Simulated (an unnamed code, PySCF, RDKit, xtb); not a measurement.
# C4H5FO3: ranking a sample of isomers, part 2 of 2

A sample of isomers of C4H5FO3 is drawn. Aim: find which of them has the lowest free energy at 298.15 K, then its properties. The sample is small against all isomers, and the most stable one of this formula need not be in it.

xtb, the unnamed code and PySCF; isolated molecules.

## Step 11: c636a at CCSD(T)/def2-SVP

Contents of input.yaml:

```yaml
basis:
  gaussian: {orbitals: def2-SVP}
crystal:
  periodic: [false, false, false]
  atoms:
    - {symbol: C, position_ang: [-1.850692, -0.970953, 0.158973]}
    - {symbol: C, position_ang: [0.251270, -0.062537, -0.704910]}
    - {symbol: C, position_ang: [0.589646, -1.471539, -1.111711]}
    - {symbol: C, position_ang: [0.120203, -2.410088, -0.032855]}
    - {symbol: F, position_ang: [-0.074078, -1.771397, -2.289175]}
    - {symbol: O, position_ang: [-2.995777, -0.821219, 0.458683]}
    - {symbol: O, position_ang: [-1.122454, 0.053582, -0.339915]}
    - {symbol: O, position_ang: [-1.245844, -2.172186, 0.300784]}
    - {symbol: H, position_ang: [0.409292, 0.636055, -1.539388]}
    - {symbol: H, position_ang: [0.889059, 0.248987, 0.142083]}
    - {symbol: H, position_ang: [1.677339, -1.579224, -1.275300]}
    - {symbol: H, position_ang: [0.748864, -2.293203, 0.868417]}
    - {symbol: H, position_ang: [0.178733, -3.455551, -0.368990]}
correlation: {method: ccsd_t, frozen_orbitals: {C: 1, F: 1, H: 0, O: 1}}
```

Run with:

```console
$ dft run input.yaml --threads 4 --pin off --max-ram 7830MiB --events-out events.jsonl --progress --plain --runs-dir runs
```

The log of the run, shortened:

```text
Warning: RAYON_NUM_THREADS=4 ignored (pool sized by the plan → 4); use --threads N
Functional definition: HF
  name "HF"
[...]
1361 factors; integrals over basis functions are off by at most 1.2e-3 eV
[...]
mean field -13008.05292407 eV, -478.0371277845 hartree, gradient 1.1e-6 eV, S^2 0.000000; 0 other end points of the search recorded, 0 dependent functions left out
8 core orbitals not correlated: weight in the atoms' cores, before any rotation towards them, 1.000 or more for the frozen orbitals, at most 0.000 for the correlated occupied ones
reference -13008.05292407 eV, -478.0371277845 hartree; 23, 23 occupied and 106, 106 virtual orbitals, 1361 factors
second order -33.95105468 eV of doubles, -0.00000000 eV of singles
cycle   1  -34.02055123 eV  change   -6.9e-2 eV  update   1.4e-1
[...]
cycle   9  -35.08601309 eV  change    3.8e-7 eV  update   3.1e-5
perturbative correction -1.04301088 eV, -0.0383299429 hartree
Total energy: -13044.18194804 eV, -479.3648449264 hartree
```

Wall time 33 s (4 threads of Arm Neoverse V1, shared host); peak memory 1.2 GiB.

## Step 12: The ranking

Energies in kcal/mol from c468a; G adds the thermal terms to the CCSD(T)/def2-SVP + MP2/def2-TZVPP - MP2/def2-SVP energy. The columns left of the relaxed level are at the tight-binding geometries.

```csv
label,SMILES,spin,GFN2-xTB,HF/STO-3G,r2SCAN-D4/def2-SVP,"r2SCAN-D4/def2-SVP, relaxed",HF/def2-SVP,MP2/def2-SVP,CCSD(T)/def2-SVP + MP2/def2-TZVPP - MP2/def2-SVP,G,share at equilibrium,T1
c468a,C[C@@H]1OC(=O)O[C@H]1F,singlet,0.0,0.0,0.0,0.0,0.0,0.0,0.0,0.0,100.0 %,0.014
c636a,O=C1OCC(F)CO1,singlet,13.2,20.6,16.2,16.1,14.8,17.8,16.8,16.7,< 0.1 %,0.014
c164a,CO[C@]1(F)CC(=O)O1,singlet,26.2,23.2,20.0,20.3,22.3,20.1,20.2,18.4,< 0.1 %,0.014
```

Lowest found: c468a, `C[C@@H]1OC(=O)O[C@H]1F`, a singlet. Bond lengths: C1–C2 1.512 Å, C2–C4 1.532 Å, C4–F5 1.368 Å, C2–O6 1.435 Å, C3–O6 1.350 Å, C3–O7 1.186 Å, C3–O8 1.378 Å, C4–O8 1.393 Å, C1–H9 1.099 Å, C1–H10 1.101 Å, C1–H11 1.102 Å, C2–H12 1.101 Å, C4–H13 1.101 Å. Some angles: C1–C2–C4 114.0°, C1–C2–O6 110.4°, C4–C2–O6 102.0°, C2–C4–F5 110.4°, C2–C4–O8 103.7°, F5–C4–O8 109.4°, C2–O6–C3 110.2°, O6–C3–O7 126.3°, O6–C3–O8 109.2°, O7–C3–O8 124.5°.

```xyz
13

C     0.5983   -1.1082    0.9453
C    -0.5159   -0.8331   -0.0394
C    -1.0856   -2.6027   -1.3668
C    -0.0350   -0.5967   -1.4749
F    -0.8349    0.3186   -2.1019
O    -1.3473   -1.9933   -0.1909
O    -1.5317   -3.6383   -1.7350
O    -0.1893   -1.8395   -2.0840
H     0.1801   -1.4235    1.9113
H     1.2026   -0.2018    1.1040
H     1.2563   -1.9092    0.5726
H    -1.1588    0.0019    0.2781
H     1.0116   -0.2681   -1.5747
```

## Step 13: Density, orbitals and dipole (PBE0/def2-SVPD)

Contents of input.yaml:

```yaml
crystal:
  periodic: [false, false, false]
  atoms:
    - {symbol: C, position_ang: [0.598305, -1.108197, 0.945347]}
    - {symbol: C, position_ang: [-0.515867, -0.833127, -0.039395]}
    - {symbol: C, position_ang: [-1.085575, -2.602749, -1.366795]}
    - {symbol: C, position_ang: [-0.034990, -0.596688, -1.474945]}
    - {symbol: F, position_ang: [-0.834921, 0.318607, -2.101934]}
    - {symbol: O, position_ang: [-1.347258, -1.993260, -0.190884]}
    - {symbol: O, position_ang: [-1.531683, -3.638321, -1.735020]}
    - {symbol: O, position_ang: [-0.189296, -1.839526, -2.083972]}
    - {symbol: H, position_ang: [0.180128, -1.423497, 1.911330]}
    - {symbol: H, position_ang: [1.202592, -0.201787, 1.103979]}
    - {symbol: H, position_ang: [1.256286, -1.909218, 0.572643]}
    - {symbol: H, position_ang: [-1.158846, 0.001932, 0.278050]}
    - {symbol: H, position_ang: [1.011574, -0.268106, -1.574717]}
basis:
  gaussian:
    orbitals: def2-SVPD
hamiltonian:
  xc: {name: PBE0}
output: {forces: true, orbitals: {seedname: orbitals}}
```

Run with:

```console
$ dft run input.yaml --threads 4 --pin off --max-ram 7830MiB --events-out events.jsonl --progress --plain --runs-dir runs
```

The log of the run, shortened:

```text
Warning: RAYON_NUM_THREADS=4 ignored (pool sized by the plan → 4); use --threads N
Functional definition: PBE0
  name "PBE0"
[...]
1736 factors; their error is unknown
[...]
mean field -13065.18642285 eV, -480.1367451385 hartree, gradient 4.4e-5 eV, S^2 0.000000; 0 other end points of the search recorded, 0 dependent functions left out
[...]
reference -13065.18646213 eV, -480.1367465819 hartree; 31, 31 occupied and 181, 181 virtual orbitals, 1736 factors
Total energy: -13065.18646213 eV, -480.1367465819 hartree
Atom 0 at     0.598305    -1.108197     0.945347 Å, force     0.033739    -0.040997     0.019763 eV/Å
Atom 1 at    -0.515867    -0.833127    -0.039395 Å, force    -0.119320    -0.061716    -0.033829 eV/Å
Atom 2 at    -1.085575    -2.602749    -1.366795 Å, force     0.061952     0.105019     0.044966 eV/Å
Atom 3 at    -0.034990    -0.596688    -1.474945 Å, force     0.005641    -0.204034     0.018990 eV/Å
Atom 4 at    -0.834921     0.318607    -2.101934 Å, force     0.107420    -0.057831     0.012306 eV/Å
Atom 5 at    -1.347258    -1.993260    -0.190884 Å, force     0.237814     0.011061    -0.367017 eV/Å
Atom 6 at    -1.531683    -3.638321    -1.735020 Å, force     0.150892     0.325548     0.107930 eV/Å
Atom 7 at    -0.189296    -1.839526    -2.083972 Å, force    -0.306304    -0.006397     0.271181 eV/Å
Atom 8 at     0.180128    -1.423497     1.911330 Å, force     0.022058     0.035003    -0.068540 eV/Å
Atom 9 at     1.202592    -0.201787     1.103979 Å, force    -0.045862    -0.042929    -0.017460 eV/Å
Atom 10 at     1.256286    -1.909218     0.572643 Å, force    -0.040521     0.058779     0.045908 eV/Å
Atom 11 at    -1.158846     0.001932     0.278050 Å, force     0.047388    -0.104539    -0.017180 eV/Å
Atom 12 at     1.011574    -0.268106    -1.574717 Å, force    -0.154897    -0.016966    -0.017018 eV/Å
Dipole moment:     0.607862     0.668204     0.614809 e Å
```

It took 5.4 s on 4 threads of Arm Neoverse V1, shared host; peak memory 0.68 GiB.

## Step 14: Electronic excitations (TD-PBE0/def2-SVPD)

An in-house driver calls PySCF's response routines at TD-PBE0/def2-SVPD; it has no typed input.

The log of the run:

```text
coarse grid: 11792 points
cycle   1  E = -479.8335614142  dE =  1.496e+00  |g| = 1.075e+00  |ddm| = 5.154e+00
cycle   2  E = -479.3562555122  dE =  4.773e-01  |g| = 1.942e+00  |ddm| = 3.451e+00
cycle   3  E = -480.0341169885  dE = -6.779e-01  |g| = 3.012e-01  |ddm| = 2.251e+00
cycle   4  E = -480.0504704248  dE = -1.635e-02  |g| = 8.454e-02  |ddm| = 3.639e-01
cycle   5  E = -480.0516768795  dE = -1.206e-03  |g| = 1.692e-02  |ddm| = 9.091e-02
cycle   6  E = -480.0517358063  dE = -5.893e-05  |g| = 6.242e-03  |ddm| = 2.779e-02
cycle   7  E = -480.0517427599  dE = -6.954e-06  |g| = 2.095e-03  |ddm| = 8.882e-03
final grid: 116920 points
cycle   8  E = -480.1367145877  dE = -2.214e-05  |g| = 1.450e-02  |ddm| = 1.274e-01
cycle   9  E = -480.1366591261  dE =  5.546e-05  |g| = 2.270e-02  |ddm| = 4.354e-02
cycle  10  E = -480.1367524714  dE = -9.335e-05  |g| = 2.273e-03  |ddm| = 2.601e-02
cycle  11  E = -480.1367534280  dE = -9.566e-07  |g| = 3.568e-04  |ddm| = 2.344e-03
cycle  12  E = -480.1367534491  dE = -2.113e-08  |g| = 1.348e-04  |ddm| = 5.901e-04
cycle  13  E = -480.1367534526  dE = -3.440e-09  |g| = 4.887e-05  |ddm| = 2.169e-04
cycle  14  E = -480.1367534530  dE = -4.106e-10  |g| = 1.569e-05  |ddm| = 7.432e-05
converged SCF energy = -480.1367534530

Static polarisability (au): isotropic 56.896, principal 47.800 54.418 68.469

Singlet excitations
state   eV       nm        f      main configurations
  1   7.0485    175.9   0.00020   H->L+1 0.77, H->L 0.17
  2   8.4136    147.4   0.00568   H->L 0.68, H->L+1 0.13, H->L+3 0.09
  3   8.5877    144.4   0.04853   H-1->L 0.84
  4   8.8024    140.9   0.16308   H-1->L+1 0.76
  5   9.0615    136.8   0.01063   H->L+3 0.61, H->L+2 0.19, H->L 0.12
  6   9.2152    134.5   0.04118   H-2->L 0.30, H-2->L+1 0.21, H-1->L+3 0.16
  7   9.2591    133.9   0.00580   H->L+2 0.68, H->L+3 0.17
  8   9.2716    133.7   0.06276   H-1->L+3 0.32, H-2->L+1 0.15, H-1->L+2 0.12

Triplet excitations (Tamm-Dancoff, eV): 6.5215 6.6829 8.2442
```

The roots found:

```csv
excited state,energy (eV),strength
1,7.048,0.0002
2,8.414,0.0057
3,8.588,0.0485
4,8.802,0.1631
5,9.062,0.0106
6,9.215,0.0412
7,9.259,0.0058
8,9.272,0.0628
```

## Step 15: NMR shieldings (GIAO PBE0/pcSseg-1)

An in-house driver calls PySCF's response routines at GIAO PBE0/pcSseg-1; it has no typed input.

The log of the run:

```text
coarse grid: 11792 points
cycle   1  E = -480.1021257926  dE =  1.562e+00  |g| = 1.128e+00  |ddm| = 3.208e+00
cycle   2  E = -479.6151615922  dE =  4.870e-01  |g| = 2.008e+00  |ddm| = 1.791e+00
cycle   3  E = -480.3110346796  dE = -6.959e-01  |g| = 3.177e-01  |ddm| = 1.278e+00
cycle   4  E = -480.3283221978  dE = -1.729e-02  |g| = 9.115e-02  |ddm| = 2.285e-01
cycle   5  E = -480.3296247670  dE = -1.303e-03  |g| = 1.778e-02  |ddm| = 4.866e-02
cycle   6  E = -480.3296876007  dE = -6.283e-05  |g| = 6.809e-03  |ddm| = 1.530e-02
cycle   7  E = -480.3296956092  dE = -8.009e-06  |g| = 2.229e-03  |ddm| = 4.776e-03
final grid: 116920 points
cycle   8  E = -480.4160586889  dE = -2.170e-05  |g| = 1.567e-02  |ddm| = 2.412e-02
cycle   9  E = -480.4159994624  dE =  5.923e-05  |g| = 2.422e-02  |ddm| = 2.266e-02
cycle  10  E = -480.4161000095  dE = -1.005e-04  |g| = 2.456e-03  |ddm| = 1.411e-02
cycle  11  E = -480.4161010645  dE = -1.055e-06  |g| = 3.937e-04  |ddm| = 1.531e-03
cycle  12  E = -480.4161010880  dE = -2.355e-08  |g| = 1.476e-04  |ddm| = 3.106e-04
cycle  13  E = -480.4161010921  dE = -4.089e-09  |g| = 4.586e-05  |ddm| = 1.183e-04
cycle  14  E = -480.4161010925  dE = -3.322e-10  |g| = 1.579e-05  |ddm| = 3.483e-05
converged SCF energy = -480.4161010925

GIAO shielding tensors (ppm)
atom      isotropic    diamagn.    paramagn.     s11        s22        s33       span
  0 C      166.118     248.624     -82.506    148.905    165.180    184.270     35.364
  1 C      103.842     247.694    -143.852     83.883     92.560    135.082     51.199
  2 C       27.450     247.579    -220.129    -67.139     23.598    125.891    193.030
  3 C       72.301     247.642    -175.340     49.975     71.566     95.364     45.389
  4 F      306.684     474.055    -167.371    215.118    331.353    373.580    158.462
  5 O      154.833     397.734    -242.901     25.549    187.319    251.631    226.082
  6 O       19.140     392.141    -373.001   -146.555    -92.657    296.633    443.188
  7 O      125.718     396.329    -270.611     23.475    160.123    193.557    170.082
  8 H       29.561      28.687       0.874     25.325     27.333     36.024     10.700
  9 H       30.170      30.491      -0.321     26.119     27.403     36.990     10.871
 10 H       30.178      29.372       0.806     26.069     29.255     35.209      9.140
 11 H       26.881      31.281      -4.400     24.150     25.899     30.594      6.444
 12 H       25.755      30.086      -4.331     22.735     25.774     28.755      6.020
```

Isotropic shieldings, averaged over atoms that the bond graph makes equivalent (absolute, not shifts):

```csv
atoms,shielding (ppm)
C1,166.1
C2,103.8
C3,27.4
C4,72.3
F5,306.7
O6,154.8
O7,19.1
O8,125.7
"H9, H10, H11",29.97
H12,26.88
H13,25.75
```

## Step 16: The cation at the same geometry (PBE0/def2-SVPD)

Edit input.yaml of step 13 so:

```diff
@@ -1 +1,4 @@
+basis:
+  gaussian:
+    orbitals: def2-SVPD
 crystal:
@@ -16,7 +19,7 @@
     - {symbol: H, position_ang: [1.011574, -0.268106, -1.574717]}
-basis:
-  gaussian:
-    orbitals: def2-SVPD
+total_charge: 1
+magnetization:
+  spin_polarized: true
+  initial_magnetization: 1
 hamiltonian:
   xc: {name: PBE0}
-output: {forces: true, orbitals: {seedname: orbitals}}
```

Run with:

```console
$ dft run input.yaml --threads 4 --pin off --max-ram 7830MiB --events-out events.jsonl --progress --plain --runs-dir runs
```

The log of the run:

```text
Warning: RAYON_NUM_THREADS=4 ignored (pool sized by the plan → 4); use --threads N
Functional definition: PBE0
  name "PBE0"
  parameter a = 0.25
  parameter kappa = 0.804
  parameter beta = 0.06672455060314922
  exchange = (1 - a)*pbe_x(kappa = kappa, mu = beta*pi^2/3) + a*exact_x
  correlation = pbe_c(beta = beta)
1736 factors; their error is unknown
mean field evaluation 1: about -13042.1927 eV, gradient 5.4e1 eV
mean field evaluation 2: about -13021.4517 eV, gradient 8.9e1 eV
mean field evaluation 4: about -13051.0751 eV, gradient 2.4e1 eV
mean field evaluation 8: about -13053.7006 eV, gradient 6.0e-1 eV
mean field evaluation 16: about -13053.7146 eV, gradient 1.7e-1 eV
mean field evaluation 32: about -13053.4934 eV, gradient 5.9e0 eV
mean field -13053.75565953 eV, -479.7166723344 hartree, gradient 7.8e-6 eV, S^2 0.764537; 6 other end points of the search recorded, 0 dependent functions left out
reference -13053.75570157 eV, -479.7166738793 hartree; 31, 30 occupied and 181, 182 virtual orbitals, 1736 factors
Total energy: -13053.75570157 eV, -479.7166738793 hartree
```

Run time: 26 s. Hardware: 4 threads of Arm Neoverse V1, shared host; peak memory 1.2 GiB.

Difference from the parent: 11.43 eV.

## Step 17: The anion at the same geometry (PBE0/def2-SVPD)

Contents of input.yaml:

```yaml
crystal:
  periodic: [false, false, false]
  atoms:
    - symbol: C
      position_ang: [0.598305, -1.108197, 0.945347]
    - symbol: C
      position_ang: [-0.515867, -0.833127, -0.039395]
    - symbol: C
      position_ang: [-1.085575, -2.602749, -1.366795]
    - symbol: C
      position_ang: [-0.034990, -0.596688, -1.474945]
    - symbol: F
      position_ang: [-0.834921, 0.318607, -2.101934]
    - symbol: O
      position_ang: [-1.347258, -1.993260, -0.190884]
    - symbol: O
      position_ang: [-1.531683, -3.638321, -1.735020]
    - symbol: O
      position_ang: [-0.189296, -1.839526, -2.083972]
    - symbol: H
      position_ang: [0.180128, -1.423497, 1.911330]
    - symbol: H
      position_ang: [1.202592, -0.201787, 1.103979]
    - symbol: H
      position_ang: [1.256286, -1.909218, 0.572643]
    - symbol: H
      position_ang: [-1.158846, 0.001932, 0.278050]
    - symbol: H
      position_ang: [1.011574, -0.268106, -1.574717]
basis:
  gaussian:
    orbitals: def2-SVPD
magnetization:
  spin_polarized: true
  initial_magnetization: 1
total_charge: -1
scf:
  lower_state_search: "off"
hamiltonian:
  xc: {name: PBE0}
```

Run with:

```console
$ dft run input.yaml --threads 4 --pin off --max-ram 7830MiB --events-out events.jsonl --progress --plain --runs-dir runs
```

The log of the run, shortened:

```text
Warning: RAYON_NUM_THREADS=4 ignored (pool sized by the plan → 4); use --threads N
Functional definition: PBE0
  name "PBE0"
[...]
1736 factors; their error is unknown
[...]
mean field -13063.82211898 eV, -480.0866078959 hartree, gradient 3.4e-6 eV, S^2 0.750278; 0 other end points of the search recorded, 0 dependent functions left out
reference -13063.82215332 eV, -480.0866091578 hartree; 32, 31 occupied and 180, 181 virtual orbitals, 1736 factors
Total energy: -13063.82215332 eV, -480.0866091578 hartree
Checks for a lower state left out: stability, starts, cluster_reference, orbital_swaps, neighbouring_geometries, increment
```

Wall time 6.9 s (4 threads of Arm Neoverse V1, shared host); peak memory 0.78 GiB.

Parent less the species with the added electron: -1.36 eV. The extra electron isn't bound at this geometry, so the number measures the basis, not the molecule.

## Step 18: The triplet at the same geometry (PBE0/def2-SVPD)

Edit input.yaml of step 17 so:

```diff
@@ -32,9 +32,6 @@
     orbitals: def2-SVPD
+hamiltonian:
+  xc: pbe0
 magnetization:
   spin_polarized: true
-  initial_magnetization: 1
-total_charge: -1
-scf:
-  lower_state_search: "off"
-hamiltonian:
-  xc: {name: PBE0}
+  initial_magnetization: 2
```

Run with:

```console
$ dft run input.yaml --threads 4 --pin off --max-ram 7830MiB --events-out events.jsonl --progress --plain --runs-dir runs
```

The log of the run:

```text
Warning: RAYON_NUM_THREADS=4 ignored (pool sized by the plan → 4); use --threads N
Functional definition: PBE0
  name "PBE0"
  parameter a = 0.25
  parameter kappa = 0.804
  parameter beta = 0.06672455060314922
  exchange = (1 - a)*pbe_x(kappa = kappa, mu = beta*pi^2/3) + a*exact_x
  correlation = pbe_c(beta = beta)
1736 factors; their error is unknown
mean field evaluation 1: about -13045.3240 eV, gradient 5.0e1 eV
mean field evaluation 2: about -12900.0106 eV, gradient 1.5e2 eV
mean field evaluation 4: about -13055.1244 eV, gradient 2.8e1 eV
mean field evaluation 8: about -13058.6587 eV, gradient 9.3e-1 eV
mean field evaluation 16: about -13058.6527 eV, gradient 7.3e-2 eV
mean field evaluation 32: about -13058.6565 eV, gradient 1.4e-5 eV
mean field -13058.65653218 eV, -479.8967760824 hartree, gradient 1.1e-5 eV, S^2 2.006688; 2 other end points of the search recorded, 0 dependent functions left out
reference -13058.65657288 eV, -479.8967775779 hartree; 32, 30 occupied and 180, 182 virtual orbitals, 1736 factors
Total energy: -13058.65657288 eV, -479.8967775779 hartree
```

It took 20 s on 4 threads of Arm Neoverse V1, shared host; peak memory 1.3 GiB.

It lies 6.53 eV above the singlet.

## Step 19: What came out

What follows sums up all 2 parts.

```
                                           quantity                                                                    value
                             lowest structure found                                          C[C@@H]1OC(=O)O[C@H]1F, singlet
                                      next finalist                        O=C1OCC(F)CO1, singlet, 16.7 kcal/mol higher in G
          share at equilibrium, among the finalists                                                                  100.0 %
                                             funnel  29 starts, 27 minima at GFN2-xTB, 8 screening runs, 3 relaxed, 3 ranked
                     dipole moment (PBE0/def2-SVPD)                                                                   5.25 D
                       HOMO energy (PBE0/def2-SVPD)                                                                 -9.14 eV
                       LUMO energy (PBE0/def2-SVPD)                                                                  0.25 eV
                     HOMO–LUMO gap (PBE0/def2-SVPD)                                                                  9.39 eV
              lowest excitation (TD-PBE0/def2-SVPD)                                                      7.05 eV (f = 0.000)
       strongest of the states computed, same level                                                      8.80 eV (f = 0.163)
lowest triplet excitation, same level, Tamm-Dancoff                                                                  6.52 eV
                         vertical ionisation energy                                                                 11.43 eV
                         vertical electron affinity                       -1.36 eV (unbound: the value depends on the basis)
                      vertical triplet less singlet                                                                 +6.53 eV
```

What this shows: The search ends on `C[C@@H]1OC(=O)O[C@H]1F`. The margin of 16.7 kcal/mol over the next finalist is beyond the usual error of the last level; it says nothing of structures that weren't ranked. GFN2-xTB, HF/STO-3G, r2SCAN-D4/def2-SVP, r2SCAN-D4/def2-SVP, relaxed, HF/def2-SVP and MP2/def2-SVP already put its bonding pattern lowest among the structures in one piece. Lowest found is not proven lowest: the search is finite, and each finalist counts with one conformer. Only 14 drawn patterns were tried, so whole families of isomers are missing, and the result ranks this sample alone.
